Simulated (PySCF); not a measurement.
# C4H7B: core binding energies at several levels of theory, part 2 of 4

PySCF 2.14.0. Atoms count from 0. The steps go on from the part before.

## 4. Core-electron binding energies: PBE0, X2C

What the job is given:

```
{"job": {"kind": "xps", "xc": "PBE0"}, "charge": 0, "multiplicity": 1}
B      1.905132    -0.955245     0.615933
C      1.248690     0.431982     0.671495
C      0.011564     0.743367     0.192806
C     -0.922019    -0.156009    -0.454076
C     -2.122520     0.249574    -0.897822
H      1.333479    -1.909869     0.140093
H      3.021559    -1.119550     1.052801
H      1.798738     1.264138     1.126702
H     -0.347749     1.777903     0.289933
H     -0.618814    -1.199550    -0.575696
H     -2.447220     1.289384    -0.787805
H     -2.817156    -0.440131    -1.383239
```

Level: delta-SCF UKS PBE0, pcX-2 on the ionised atom, pcseg-1 elsewhere, spin-free X2C.

What it wrote:

```text
ground state, core basis on atom 0 (B), 136 functions
  cycle   1  E = -181.20435707  |g| = 2.87e-01
  cycle   2  E = -181.19363770  |g| = 3.52e-01
  cycle   3  E = -181.22833642  |g| = 9.54e-02
  cycle   4  E = -181.23080001  |g| = 2.36e-02
  cycle   5  E = -181.23095880  |g| = 5.36e-03
  cycle   6  E = -181.23096710  |g| = 2.16e-03
  cycle   7  E = -181.23096895  |g| = 6.46e-04
  cycle   8  E = -181.23096834  |g| = 8.62e-05
  E(ground) = -181.23087588 Eh
hole in B 1s of atom 0
  cycle   1  E = -173.64146255  |g| = 1.16e+00
  cycle   2  E = -172.35295917  |g| = 1.70e+00
  cycle   3  E = -173.84608994  |g| = 5.47e-01
  cycle   4  E = -174.02608534  |g| = 2.76e-01
  cycle   5  E = -174.07300508  |g| = 9.44e-02
  cycle   6  E = -174.07731835  |g| = 4.62e-02
  cycle   7  E = -174.07909988  |g| = 1.77e-02
  cycle   8  E = -174.07975994  |g| = 1.22e-02
  cycle   9  E = -174.08035731  |g| = 9.72e-03
  cycle  10  E = -174.08121271  |g| = 9.35e-03
  cycle  11  E = -174.08125987  |g| = 4.22e-03
  cycle  12  E = -174.08126408  |g| = 1.41e-03
  cycle  13  E = -174.08127625  |g| = 5.97e-04
  cycle  14  E = -174.08127789  |g| = 3.40e-04
  E(ion) = -174.08121300 Eh   <S^2> = 1.0884   hole on atom = 1.000   binding energy = 194.552 eV
ground state, core basis on atom 1 (C), 136 functions
  cycle   1  E = -181.23881517  |g| = 5.81e-02
  cycle   2  E = -181.23876456  |g| = 1.85e-02
  cycle   3  E = -181.23866577  |g| = 2.60e-02
  cycle   4  E = -181.23885806  |g| = 2.87e-03
  cycle   5  E = -181.23885933  |g| = 2.03e-04
  E(ground) = -181.23882706 Eh
hole in C 1s of atom 1
  cycle   1  E = -170.02606794  |g| = 1.52e+00
  cycle   2  E = -169.27242798  |g| = 1.82e+00
  cycle   3  E = -170.50651411  |g| = 4.28e-01
  cycle   4  E = -170.56297979  |g| = 2.71e-01
  cycle   5  E = -170.60582968  |g| = 7.06e-02
  cycle   6  E = -170.60809062  |g| = 2.02e-02
  cycle   7  E = -170.60832840  |g| = 4.24e-03
  cycle   8  E = -170.60835106  |g| = 2.26e-03
  cycle   9  E = -170.60835992  |g| = 1.44e-03
  cycle  10  E = -170.60836630  |g| = 5.62e-04
  cycle  11  E = -170.60836752  |g| = 2.92e-04
  E(ion) = -170.60837331 Eh   <S^2> = 0.7750   hole on atom = 1.000   binding energy = 289.269 eV
ground state, core basis on atom 2 (C), 136 functions
  cycle   1  E = -181.23958567  |g| = 6.03e-02
  cycle   2  E = -181.23940617  |g| = 3.25e-02
  cycle   3  E = -181.23937615  |g| = 3.35e-02
  cycle   4  E = -181.23968048  |g| = 1.98e-03
  cycle   5  E = -181.23968246  |g| = 5.17e-04
  cycle   6  E = -181.23968190  |g| = 9.50e-05
  E(ground) = -181.23964141 Eh
hole in C 1s of atom 2
  cycle   1  E = -169.98255165  |g| = 1.52e+00
  cycle   2  E = -169.33618728  |g| = 1.81e+00
  cycle   3  E = -170.48341749  |g| = 3.95e-01
  cycle   4  E = -170.52906271  |g| = 2.29e-01
  cycle   5  E = -170.55597199  |g| = 5.69e-02
  cycle   6  E = -170.55767404  |g| = 2.47e-02
  cycle   7  E = -170.55810071  |g| = 8.23e-03
  cycle   8  E = -170.55824795  |g| = 5.34e-03
  cycle   9  E = -170.55843885  |g| = 3.83e-03
  cycle  10  E = -170.55864954  |g| = 2.26e-03
  cycle  11  E = -170.55867641  |g| = 8.31e-04
  cycle  12  E = -170.55868148  |g| = 4.37e-04
  E(ion) = -170.55864904 Eh   <S^2> = 0.8554   hole on atom = 1.000   binding energy = 290.645 eV
ground state, core basis on atom 3 (C), 136 functions
  cycle   1  E = -181.23993932  |g| = 5.97e-02
  cycle   2  E = -181.23991716  |g| = 2.01e-02
  cycle   3  E = -181.23993318  |g| = 1.82e-02
  cycle   4  E = -181.24001325  |g| = 1.75e-03
  cycle   5  E = -181.24001408  |g| = 3.70e-04
  E(ground) = -181.24005154 Eh
hole in C 1s of atom 3
  cycle   1  E = -169.99816431  |g| = 1.52e+00
  cycle   2  E = -169.40640625  |g| = 1.76e+00
  cycle   3  E = -170.48637549  |g| = 4.05e-01
  cycle   4  E = -170.53843400  |g| = 2.25e-01
  cycle   5  E = -170.56340707  |g| = 4.71e-02
  cycle   6  E = -170.56434850  |g| = 1.87e-02
  cycle   7  E = -170.56459405  |g| = 7.52e-03
  cycle   8  E = -170.56468049  |g| = 4.52e-03
  cycle   9  E = -170.56478064  |g| = 2.70e-03
  cycle  10  E = -170.56485645  |g| = 1.32e-03
  cycle  11  E = -170.56486668  |g| = 6.55e-04
  cycle  12  E = -170.56486981  |g| = 3.52e-04
  E(ion) = -170.56490071 Eh   <S^2> = 0.8083   hole on atom = 1.000   binding energy = 290.486 eV
ground state, core basis on atom 4 (C), 136 functions
  cycle   1  E = -181.23905422  |g| = 6.02e-02
  cycle   2  E = -181.23886133  |g| = 3.32e-02
  cycle   3  E = -181.23885480  |g| = 3.32e-02
  cycle   4  E = -181.23914861  |g| = 2.23e-03
  cycle   5  E = -181.23915029  |g| = 4.14e-04
  E(ground) = -181.23908152 Eh
hole in C 1s of atom 4
  cycle   1  E = -169.99699115  |g| = 1.51e+00
  cycle   2  E = -169.25810685  |g| = 1.80e+00
  cycle   3  E = -170.46902757  |g| = 4.47e-01
  cycle   4  E = -170.53063234  |g| = 2.89e-01
  cycle   5  E = -170.57966133  |g| = 8.28e-02
  cycle   6  E = -170.58291005  |g| = 2.49e-02
  cycle   7  E = -170.58329357  |g| = 5.06e-03
  cycle   8  E = -170.58333818  |g| = 3.11e-03
  cycle   9  E = -170.58336447  |g| = 2.32e-03
  cycle  10  E = -170.58338756  |g| = 8.59e-04
  cycle  11  E = -170.58339140  |g| = 4.23e-04
  E(ion) = -170.58335575 Eh   <S^2> = 0.7887   hole on atom = 1.000   binding energy = 289.957 eV
```

Wall time 55 s (1 thread of Arm Neoverse N1, shared host); peak memory 0.53 GiB.

The holes in one table. −ε is the ground-state orbital energy:

```csv
hole,stands for,environment,ΔSCF (eV),−ε (eV),⟨S²⟩
B1s on B0,B0,"boron bonded to C, 2 H",194.55 (doubtful),184.4,1.088
C1s on C1,C1,alkene CH,289.27,278.1,0.775
C1s on C2,C2,alkene CH,290.64 (doubtful),279.3,0.855
C1s on C3,C3,alkene CH,290.49,278.9,0.808
C1s on C4,C4,terminal =CH2 carbon,289.96,278.9,0.789
```

Doubtful: the ion did not converge, its hole moved, or its ⟨S²⟩ is well above 0.75.

## 5. X-ray photoelectron lines: PBE, X2C

Same as in step 4 but for these lines:

```diff
@@ -1,2 +1,2 @@
-{"job": {"kind": "xps", "xc": "PBE0"}, "charge": 0, "multiplicity": 1}
+{"job": {"kind": "xps", "xc": "PBE"}, "charge": 0, "multiplicity": 1}
 B      1.905132    -0.955245     0.615933
```

With the program's defaults for keys left out, this is: delta-SCF UKS PBE, pcX-2 on the ionised atom, pcseg-1 elsewhere, spin-free X2C.

What it wrote:

```text
ground state, core basis on atom 0 (B), 136 functions
  cycle   1  E = -181.15035142  |g| = 4.16e-01
  cycle   2  E = -181.06119067  |g| = 6.63e-01
  cycle   3  E = -181.18165358  |g| = 2.75e-01
  cycle   4  E = -181.20625494  |g| = 3.58e-02
  cycle   5  E = -181.20651364  |g| = 2.32e-02
  cycle   6  E = -181.20665686  |g| = 8.60e-03
  cycle   7  E = -181.20667918  |g| = 2.20e-03
  cycle   8  E = -181.20668017  |g| = 2.63e-04
  E(ground) = -181.20656211 Eh
hole in B 1s of atom 0
  cycle   1  E = -173.62977721  |g| = 1.17e+00
  cycle   2  E = -171.67107990  |g| = 2.02e+00
  cycle   3  E = -173.70168185  |g| = 6.91e-01
  cycle   4  E = -173.85583576  |g| = 5.30e-01
  cycle   5  E = -174.04759820  |g| = 1.97e-01
  cycle   6  E = -174.05515157  |g| = 1.66e-01
  cycle   7  E = -174.07214264  |g| = 1.16e-02
  cycle   8  E = -174.07232210  |g| = 1.23e-02
  cycle   9  E = -174.07246647  |g| = 4.93e-03
  cycle  10  E = -174.07254198  |g| = 3.67e-03
  cycle  11  E = -174.07255235  |g| = 2.19e-03
  cycle  12  E = -174.07255487  |g| = 4.42e-04
  E(ion) = -174.07246674 Eh   <S^2> = 0.9418   hole on atom = 1.000   binding energy = 194.129 eV
ground state, core basis on atom 1 (C), 136 functions
  cycle   1  E = -181.21387445  |g| = 7.29e-02
  cycle   2  E = -181.21332792  |g| = 4.48e-02
  cycle   3  E = -181.21182314  |g| = 8.09e-02
  cycle   4  E = -181.21393482  |g| = 1.00e-02
  cycle   5  E = -181.21396266  |g| = 1.08e-03
  cycle   6  E = -181.21396431  |g| = 4.45e-04
  E(ground) = -181.21391254 Eh
hole in C 1s of atom 1
  cycle   1  E = -170.01243127  |g| = 1.53e+00
  cycle   2  E = -168.43393360  |g| = 2.26e+00
  cycle   3  E = -170.37000578  |g| = 6.19e-01
  cycle   4  E = -170.39875988  |g| = 5.44e-01
  cycle   5  E = -170.58290145  |g| = 1.42e-01
  cycle   6  E = -170.59227410  |g| = 6.49e-02
  cycle   7  E = -170.59447689  |g| = 1.58e-02
  cycle   8  E = -170.59460451  |g| = 4.19e-03
  cycle   9  E = -170.59461331  |g| = 1.65e-03
  cycle  10  E = -170.59461566  |g| = 5.18e-04
  cycle  11  E = -170.59461573  |g| = 1.76e-04
  E(ion) = -170.59461575 Eh   <S^2> = 0.7678   hole on atom = 1.000   binding energy = 288.966 eV
ground state, core basis on atom 2 (C), 136 functions
  cycle   1  E = -181.21448758  |g| = 7.52e-02
  cycle   2  E = -181.21361413  |g| = 6.00e-02
  cycle   3  E = -181.21297686  |g| = 7.41e-02
  cycle   4  E = -181.21456249  |g| = 1.43e-02
  cycle   5  E = -181.21463249  |g| = 2.47e-03
  cycle   6  E = -181.21463410  |g| = 3.92e-04
  E(ground) = -181.21457789 Eh
hole in C 1s of atom 2
  cycle   1  E = -169.97215984  |g| = 1.53e+00
  cycle   2  E = -167.51848606  |g| = 2.46e+00
  cycle   3  E = -170.18726458  |g| = 7.32e-01
  cycle   4  E = -170.49489985  |g| = 2.87e-01
  cycle   5  E = -170.49667425  |g| = 2.83e-01
  cycle   6  E = -170.53152643  |g| = 1.52e-01
  cycle   7  E = -170.54566156  |g| = 6.06e-02
  cycle   8  E = -170.54782845  |g| = 1.15e-02
  cycle   9  E = -170.54789038  |g| = 4.84e-03
  cycle  10  E = -170.54791040  |g| = 1.54e-03
  cycle  11  E = -170.54791533  |g| = 9.08e-04
  cycle  12  E = -170.54791878  |g| = 2.25e-04
  E(ion) = -170.54787421 Eh   <S^2> = 0.7827   hole on atom = 1.000   binding energy = 290.256 eV
ground state, core basis on atom 3 (C), 136 functions
  cycle   1  E = -181.21485618  |g| = 7.38e-02
  cycle   2  E = -181.21467109  |g| = 3.33e-02
  cycle   3  E = -181.21441069  |g| = 4.53e-02
  cycle   4  E = -181.21487829  |g| = 1.40e-02
  cycle   5  E = -181.21494180  |g| = 1.59e-03
  cycle   6  E = -181.21494252  |g| = 5.45e-04
  cycle   7  E = -181.21494331  |g| = 1.42e-04
  E(ground) = -181.21498936 Eh
hole in C 1s of atom 3
  cycle   1  E = -169.98552815  |g| = 1.53e+00
  cycle   2  E = -166.78524373  |g| = 2.53e+00
  cycle   3  E = -169.68109933  |g| = 1.03e+00
  cycle   4  E = -170.44757608  |g| = 4.29e-01
  cycle   5  E = -170.50578727  |g| = 3.00e-01
  cycle   6  E = -170.54534908  |g| = 1.08e-01
  cycle   7  E = -170.55253009  |g| = 2.94e-02
  cycle   8  E = -170.55289960  |g| = 1.67e-02
  cycle   9  E = -170.55304109  |g| = 5.44e-03
  cycle  10  E = -170.55306068  |g| = 1.20e-03
  cycle  11  E = -170.55306505  |g| = 8.08e-04
  cycle  12  E = -170.55306627  |g| = 1.89e-04
  E(ion) = -170.55310525 Eh   <S^2> = 0.7759   hole on atom = 1.000   binding energy = 290.125 eV
ground state, core basis on atom 4 (C), 136 functions
  cycle   1  E = -181.21427517  |g| = 7.49e-02
  cycle   2  E = -181.21324620  |g| = 6.35e-02
  cycle   3  E = -181.21254992  |g| = 7.83e-02
  cycle   4  E = -181.21435427  |g| = 1.47e-02
  cycle   5  E = -181.21442163  |g| = 1.75e-03
  cycle   6  E = -181.21442086  |g| = 5.39e-04
  cycle   7  E = -181.21442220  |g| = 1.27e-04
  E(ground) = -181.21432085 Eh
hole in C 1s of atom 4
  cycle   1  E = -169.98510624  |g| = 1.52e+00
  cycle   2  E = -167.57104744  |g| = 2.33e+00
  cycle   3  E = -170.01025084  |g| = 8.33e-01
  cycle   4  E = -170.39373290  |g| = 5.50e-01
  cycle   5  E = -170.54026494  |g| = 2.43e-01
  cycle   6  E = -170.56578285  |g| = 9.02e-02
  cycle   7  E = -170.56962449  |g| = 4.46e-02
  cycle   8  E = -170.57082869  |g| = 5.30e-03
  cycle   9  E = -170.57084849  |g| = 1.32e-03
  cycle  10  E = -170.57085014  |g| = 4.68e-04
  E(ion) = -170.57078982 Eh   <S^2> = 0.7731   hole on atom = 1.000   binding energy = 289.625 eV
```

It took 32 s on 1 thread of Arm Neoverse N1, shared host; peak memory 0.53 GiB.

Binding energies by hole, beside the orbital energy of the ground state; the difference holds orbital relaxation and, for a density functional, its self-interaction error:

```csv
hole,stands for,environment,ΔSCF (eV),−ε (eV),⟨S²⟩
B1s on B0,B0,"boron bonded to C, 2 H",194.13 (doubtful),176.8,0.942
C1s on C1,C1,alkene CH,288.97,268.9,0.768
C1s on C2,C2,alkene CH,290.26,270.0,0.783
C1s on C3,C3,alkene CH,290.12,269.7,0.776
C1s on C4,C4,terminal =CH2 carbon,289.63,269.7,0.773
```

Doubtful: the ion did not converge, its hole moved, or its ⟨S²⟩ is well above 0.75.

(Part 2 of 4 ends here.)
